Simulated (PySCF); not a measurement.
**SrF⁺: the SCF solver's settings**

The same problem is solved with other solver options, one edit a run.

Program: PySCF 2.14.0. Level of theory: method and basis as typed in the scripts. These are calculated values, not measurements.

2 further runs of the same task are left out: 1 for a known fault of the program, 1 that didn't finish.

### Step 1. The system as given

SrF⁺: 2 atoms, charge 1, spin multiplicity 1.

Bond lengths: Sr1–F2 2.255 Å.

### Step 2. The base run

Input file input.py:

```python
from pyscf import gto, scf, mp

mol = gto.M(
    atom='Sr 0 0 0; F 0 0 2.255',
    basis='def2-svpd',
    ecp={'Sr': 'def2-svpd'},
    charge=1,
    spin=0,
    symmetry=True,
    verbose=4,
)
mf = scf.RHF(mol)
mf.kernel()
mp.MP2(mf, frozen=1).kernel()
mf.dip_moment()
print('orbital energies (hartree):', mf.mo_energy[..., max(0, mol.nelec[1]-3):mol.nelec[0]+3].round(4))
```

Command:

```bash
OMP_NUM_THREADS=1 python input.py
```

The log of this run is left out.

Base result: E(SCF) = -129.582480 Eh, 9 cycles, E(MP2) − E(SCF) = -0.28060 Eh.

The bond length is a typed value, not an optimised one. The dipole of an ion depends on the origin.

### Step 3. Damping 0.95

Edit 1 changes damping: none → 0.95.

Edit input.py of step 2 so:

```diff
@@ -12,2 +12,4 @@
 mf = scf.RHF(mol)
+mf.damp = 0.95
+mf.diis_start_cycle = 8
 mf.kernel()
```

Command:

```bash
OMP_NUM_THREADS=1 python input.py
```

The program printed, cut to the lines that bear on the results:

```text
[lines on the frontier levels of each cycle are left out]
PySCF version 2.14.0

[INPUT] verbose = 4
[INPUT] num. atoms = 2
[INPUT] num. electrons = 18
[INPUT] charge = 1
[INPUT] spin (= nelec alpha-beta = 2S) = 0
[INPUT] symmetry True subgroup None
[INPUT] Mole.unit = angstrom
[INPUT] Symbol           X                Y                Z      unit          X                Y                Z       unit  Magmom
[INPUT]  1 Sr     0.000000000000   0.000000000000   0.000000000000 AA    0.000000000000   0.000000000000   0.000000000000 Bohr   0.0
[INPUT]  2 F      0.000000000000   0.000000000000   2.255000000000 AA    0.000000000000   0.000000000000   4.261332410894 Bohr   0.0

nuclear repulsion = 21.1201547595565
point group symmetry = Coov
symmetry origin: [0.         0.         0.81599982]
symmetry axis x: [1. 0. 0.]
symmetry axis y: [0. 1. 0.]
symmetry axis z: [0. 0. 1.]
num. orbitals of irrep A1 = 19
num. orbitals of irrep E1x = 11
num. orbitals of irrep E1y = 11
num. orbitals of irrep E2x = 4
num. orbitals of irrep E2y = 4
number of shells = 19
number of NR pGTOs = 85
number of NR cGTOs = 49
basis = def2-svpd
ecp = {'Sr': 'def2-svpd'}

******** <class 'pyscf.scf.hf_symm.SymAdaptedRHF'> ********
method = SymAdaptedRHF
initial guess = minao
damping factor = 0.95
level_shift factor = 0
DIIS = <class 'pyscf.scf.diis.CDIIS'>
diis_start_cycle = 8
diis_space = 8
diis_damp = 0
SCF conv_tol = 1e-09
SCF conv_tol_grad = None
SCF max_cycles = 50
direct_scf = True
direct_scf_tol = 1e-13
Freeze 0 electrons in irreps []
    18 free electrons in irreps A1 E1x E1y E2x E2y
Set gradient conv threshold to 3.16228e-05
Initial guess from minao.
init E= -118.25437783743
cycle= 1 E= -129.230984938541  delta_E=  -11  |g|= 1.15  |ddm|= 2.83
cycle= 2 E= -129.277498034005  delta_E= -0.0465  |g|= 1.07  |ddm|=  0.1
cycle= 3 E= -129.317023073514  delta_E= -0.0395  |g|= 0.991  |ddm|= 0.0934
cycle= 4 E= -129.350777699409  delta_E= -0.0338  |g|= 0.921  |ddm|= 0.0871
cycle= 5 E= -129.379727699132  delta_E= -0.0289  |g|= 0.856  |ddm|= 0.0812
cycle= 6 E= -129.404649935065  delta_E= -0.0249  |g|= 0.796  |ddm|= 0.0759
cycle= 7 E= -129.426176249476  delta_E= -0.0215  |g|= 0.742  |ddm|= 0.071
cycle= 8 E= -129.553730080657  delta_E= -0.128  |g|= 0.417  |ddm|= 1.35
cycle= 9 E= -129.566725260146  delta_E= -0.013  |g|= 0.317  |ddm|= 0.416
cycle= 10 E= -129.582432519804  delta_E= -0.0157  |g|= 0.0104  |ddm|= 0.166
cycle= 11 E= -129.582476303438  delta_E= -4.38e-05  |g|= 0.00206  |ddm|= 0.0158
cycle= 12 E= -129.582479607453  delta_E= -3.3e-06  |g|= 0.000463  |ddm|= 0.00451
cycle= 13 E= -129.582479810773  delta_E= -2.03e-07  |g|= 9.82e-05  |ddm|= 0.00132
cycle= 14 E= -129.582479819246  delta_E= -8.47e-09  |g|= 2.43e-05  |ddm|= 0.00028
cycle= 15 E= -129.582479819679  delta_E= -4.33e-10  |g|= 5.03e-06  |ddm|= 5.64e-05
Extra cycle  E= -129.582479819691  delta_E= -1.24e-11  |g|= 2.28e-06  |ddm|= 8.08e-06
converged SCF energy = -129.582479819691

******** <class 'pyscf.mp.mp2.RMP2'> ********
nocc = 8, nmo = 48
frozen orbitals 1
E(RMP2) = -129.863077120242  E_corr = -0.280597300551278
E(SCS-RMP2) = -129.849444598893  E_corr = -0.266964779201867
E_corr(same-spin) = -0.0804830555303848
E_corr(oppo-spin) = -0.200114245020894

WARN: System has nonzero charge 1; the dipole moment is origin-dependent.
Location of origin: [0. 0. 0.]

Dipole moment(X, Y, Z, Debye):  0.00000,  0.00000, -8.14563
orbital energies (hartree): [-0.6653 -0.6543 -0.6543 -0.1936 -0.1286 -0.1286]
```

It took 0.91 s on 1 thread of Intel Xeon Platinum 8375C at 2.90GHz, shared host.

Outcome: E(SCF) = -129.582480 Eh (no change), 15 cycles, E(MP2) − E(SCF) = -0.28060 Eh.

The script also starts DIIS later, which adds to the count of cycles.

### Step 4. Second-order solver on

Edit 2 changes second-order solver: off → on.

Edit input.py of step 2 so:

```diff
@@ -12,2 +12,3 @@
 mf = scf.RHF(mol)
+mf = mf.newton()
 mf.kernel()
```

Command:

```bash
OMP_NUM_THREADS=1 python input.py
```

The program printed:

```text
PySCF version 2.14.0

[INPUT] verbose = 4
[INPUT] num. atoms = 2
[INPUT] num. electrons = 18
[INPUT] charge = 1
[INPUT] spin (= nelec alpha-beta = 2S) = 0
[INPUT] symmetry True subgroup None
[INPUT] Mole.unit = angstrom
[INPUT] Symbol           X                Y                Z      unit          X                Y                Z       unit  Magmom
[INPUT]  1 Sr     0.000000000000   0.000000000000   0.000000000000 AA    0.000000000000   0.000000000000   0.000000000000 Bohr   0.0
[INPUT]  2 F      0.000000000000   0.000000000000   2.255000000000 AA    0.000000000000   0.000000000000   4.261332410894 Bohr   0.0

nuclear repulsion = 21.1201547595565
point group symmetry = Coov
symmetry origin: [0.         0.         0.81599982]
symmetry axis x: [1. 0. 0.]
symmetry axis y: [0. 1. 0.]
symmetry axis z: [0. 0. 1.]
num. orbitals of irrep A1 = 19
num. orbitals of irrep E1x = 11
num. orbitals of irrep E1y = 11
num. orbitals of irrep E2x = 4
num. orbitals of irrep E2y = 4
number of shells = 19
number of NR pGTOs = 85
number of NR cGTOs = 49
basis = def2-svpd
ecp = {'Sr': 'def2-svpd'}
Freeze 0 electrons in irreps []
    18 free electrons in irreps A1 E1x E1y E2x E2y

******** <class 'pyscf.soscf.newton_ah.SecondOrderSymAdaptedRHF'> ********
method = SecondOrderSymAdaptedRHF
initial guess = minao
damping factor = 0
level_shift factor = 0
DIIS = <class 'pyscf.scf.diis.CDIIS'>
diis_start_cycle = 1
diis_space = 8
diis_damp = 0
SCF conv_tol = 1e-09
SCF conv_tol_grad = None
SCF max_cycles = 50
direct_scf = True
direct_scf_tol = 1e-13
******** <class 'pyscf.scf.hf_symm.SymAdaptedRHF'> Newton solver flags ********
SCF tol = 1e-09
conv_tol_grad = None
max. SCF cycles = 50
direct_scf = True
direct_scf_tol = 1e-13
max_cycle_inner = 12
max_stepsize = 0.05
ah_start_tol = 1e+09
ah_level_shift = 0
ah_conv_tol = 1e-12
ah_lindep = 1e-14
ah_start_cycle = 1
ah_max_cycle = 40
ah_grad_trust_region = 2.5
kf_interval = 4
kf_trust_region = 5
canonicalization = True
Set conv_tol_grad to 3.16228e-05
Initial guess from minao.
HOMO (A1) = -0.397837999763908  LUMO (E1y) = 0.0354415726949369  gap/eV = 11.79014
Initial guess E= -129.230984938541  |g|= 1.1527
macro= 0  E= -129.530760324184  delta_E= -0.299775  |g|= 0.310014  3 KF 12 JK
macro= 1  E= -129.575497541685  delta_E= -0.0447372  |g|= 0.228856  2 KF 5 JK
macro= 2  E= -129.582477659287  delta_E= -0.00698012  |g|= 0.0149423  3 KF 9 JK
macro= 3  E= -129.58247981967  delta_E= -2.16038e-06  |g|= 0.000254672  2 KF 8 JK
macro= 4  E= -129.58247981967  delta_E= 0  |g|= 6.73043e-06  1 KF 2 JK
Canonicalize SCF orbitals
macro X = 5  E=-129.58247981967  |g|= 6.73043e-06  total 12 KF 42 JK
converged SCF energy = -129.58247981967

******** <class 'pyscf.mp.mp2.RMP2'> ********
nocc = 8, nmo = 48
frozen orbitals 1
E(RMP2) = -129.863076953288  E_corr = -0.280597133618019
E(SCS-RMP2) = -129.849444440156  E_corr = -0.26696462048677
E_corr(same-spin) = -0.08048300752483
E_corr(oppo-spin) = -0.200114126093189

WARN: System has nonzero charge 1; the dipole moment is origin-dependent.
Location of origin: [0. 0. 0.]

Dipole moment(X, Y, Z, Debye):  0.00000,  0.00000, -8.14564
orbital energies (hartree): [-0.6653 -0.6543 -0.6543 -0.1936 -0.1286 -0.1286]
```

It took 0.98 s on 1 thread of Intel Xeon Platinum 8375C at 2.90GHz, shared host.

This run: E(SCF) = -129.582480 Eh (no change), 5 macro-iterations, E(MP2) − E(SCF) = -0.28060 Eh.

### Step 5. DIIS space 4

Edit 3 changes DIIS space: default → 4.

Edit input.py of step 2 so:

```diff
@@ -12,2 +12,3 @@
 mf = scf.RHF(mol)
+mf.diis_space = 4
 mf.kernel()
```

Command:

```bash
OMP_NUM_THREADS=1 python input.py
```

The program printed:

```text
PySCF version 2.14.0

[INPUT] verbose = 4
[INPUT] num. atoms = 2
[INPUT] num. electrons = 18
[INPUT] charge = 1
[INPUT] spin (= nelec alpha-beta = 2S) = 0
[INPUT] symmetry True subgroup None
[INPUT] Mole.unit = angstrom
[INPUT] Symbol           X                Y                Z      unit          X                Y                Z       unit  Magmom
[INPUT]  1 Sr     0.000000000000   0.000000000000   0.000000000000 AA    0.000000000000   0.000000000000   0.000000000000 Bohr   0.0
[INPUT]  2 F      0.000000000000   0.000000000000   2.255000000000 AA    0.000000000000   0.000000000000   4.261332410894 Bohr   0.0

nuclear repulsion = 21.1201547595565
point group symmetry = Coov
symmetry origin: [0.         0.         0.81599982]
symmetry axis x: [1. 0. 0.]
symmetry axis y: [0. 1. 0.]
symmetry axis z: [0. 0. 1.]
num. orbitals of irrep A1 = 19
num. orbitals of irrep E1x = 11
num. orbitals of irrep E1y = 11
num. orbitals of irrep E2x = 4
num. orbitals of irrep E2y = 4
number of shells = 19
number of NR pGTOs = 85
number of NR cGTOs = 49
basis = def2-svpd
ecp = {'Sr': 'def2-svpd'}

******** <class 'pyscf.scf.hf_symm.SymAdaptedRHF'> ********
method = SymAdaptedRHF
initial guess = minao
damping factor = 0
level_shift factor = 0
DIIS = <class 'pyscf.scf.diis.CDIIS'>
diis_start_cycle = 1
diis_space = 4
diis_damp = 0
SCF conv_tol = 1e-09
SCF conv_tol_grad = None
SCF max_cycles = 50
direct_scf = True
direct_scf_tol = 1e-13
Freeze 0 electrons in irreps []
    18 free electrons in irreps A1 E1x E1y E2x E2y
Set gradient conv threshold to 3.16228e-05
Initial guess from minao.
init E= -118.25437783743
HOMO (A1) = -0.397837999763908  LUMO (E1y) = 0.0354415726949369  gap/eV = 11.79014
cycle= 1 E= -129.230984938541  delta_E=  -11  |g|= 1.15  |ddm|= 2.83
HOMO (E1y) = -0.455526889413589  LUMO (A1) = -0.238732277314451  gap/eV = 5.89928
cycle= 2 E= -129.491914190973  delta_E= -0.261  |g|= 0.716  |ddm|= 1.99
HOMO (E1y) = -0.707964537095133  LUMO (A1) = -0.202934584275809  gap/eV = 13.74256
cycle= 3 E= -129.577908665743  delta_E= -0.086  |g|= 0.166  |ddm|= 0.583
HOMO (E1y) = -0.657627013273538  LUMO (A1) = -0.193136122599086  gap/eV = 12.63944
cycle= 4 E= -129.58239922054  delta_E= -0.00449  |g|= 0.0146  |ddm|= 0.0904
HOMO (E1y) = -0.654277811797751  LUMO (A1) = -0.19371158609383  gap/eV = 12.53265
cycle= 5 E= -129.582475744922  delta_E= -7.65e-05  |g|= 0.00215  |ddm|= 0.0233
HOMO (E1y) = -0.654214036606824  LUMO (A1) = -0.19365110189819  gap/eV = 12.53256
cycle= 6 E= -129.582479519907  delta_E= -3.77e-06  |g|= 0.000556  |ddm|= 0.00489
HOMO (E1y) = -0.65427877656809  LUMO (A1) = -0.193652883916993  gap/eV = 12.53427
cycle= 7 E= -129.582479797292  delta_E= -2.77e-07  |g|= 0.000165  |ddm|= 0.00139
HOMO (E1y) = -0.654324630229123  LUMO (A1) = -0.193646635673247  gap/eV = 12.53569
cycle= 8 E= -129.582479818671  delta_E= -2.14e-08  |g|= 3.6e-05  |ddm|= 0.000457
HOMO (E1y) = -0.65433386186829  LUMO (A1) = -0.193643780985692  gap/eV = 12.53602
cycle= 9 E= -129.582479819608  delta_E= -9.37e-10  |g|= 1.09e-05  |ddm|= 8.02e-05
HOMO (E1y) = -0.654335427782475  LUMO (A1) = -0.193643535311441  gap/eV = 12.53606
Extra cycle  E= -129.582479819675  delta_E= -6.66e-11  |g|= 5.29e-06  |ddm|= 1.37e-05
converged SCF energy = -129.582479819675

******** <class 'pyscf.mp.mp2.RMP2'> ********
nocc = 8, nmo = 48
frozen orbitals 1
E(RMP2) = -129.863077035658  E_corr = -0.280597215983375
E(SCS-RMP2) = -129.849444519263  E_corr = -0.26696469958815
E_corr(same-spin) = -0.0804830302983463
E_corr(oppo-spin) = -0.200114185685029

WARN: System has nonzero charge 1; the dipole moment is origin-dependent.
Location of origin: [0. 0. 0.]

Dipole moment(X, Y, Z, Debye):  0.00000,  0.00000, -8.14565
orbital energies (hartree): [-0.6653 -0.6543 -0.6543 -0.1936 -0.1286 -0.1286]
```

It took 0.83 s on 1 thread of Intel Xeon Platinum 8375C at 2.90GHz, shared host.

Result: E(SCF) = -129.582480 Eh (no change), 9 cycles, E(MP2) − E(SCF) = -0.28060 Eh.

### Step 6. Side by side

| run | E(SCF) (hartree) | from base (eV) | cycles | gap (eV) | after the SCF |
| --- | --- | --- | --- | --- | --- |
| base | -129.582480 | 0 | 9 | 12.54 | MP2 correlation -7.635 eV, core frozen |
| damping 0.95 | -129.582480 | 0.0000 | 15 | 12.54 | MP2 correlation -7.635 eV, core frozen |
| second-order solver on | -129.582480 | 0.0000 | 5 macro | 12.54 | MP2 correlation -7.635 eV, core frozen |
| DIIS space 4 | -129.582480 | 0.0000 | 9 | 12.54 | MP2 correlation -7.635 eV, core frozen |

Wall time on 1 thread of Intel Xeon Platinum 8375C at 2.90GHz, shared host, start-up included: base 0.9 s; damping 0.95 0.91 s; second-order solver on 0.98 s; DIIS space 4 0.83 s.

Distance from each run's final energy (log10 hartree) by cycle:

| run | cycle 1 | cycle 2 | cycle 3 | cycle 5 | cycle 8 | cycle 12 |
| --- | --- | --- | --- | --- | --- | --- |
| base | -0.5 | -1.0 | -2.3 | -5.4 | -9.3 | done |
| damping 0.95 | -0.5 | -0.5 | -0.6 | -0.7 | -1.5 | -6.7 |
| second-order solver on | -1.3 | -2.2 | -5.7 | < -11 | done | done |
| DIIS space 4 | -0.5 | -1.0 | -2.3 | -5.4 | -9.0 | done |

In words: No change of the SCF energy comes from damping 0.95 or second-order solver on or DIIS space 4. The base needs 9 cycles and the run with damping 0.95 needs 15.
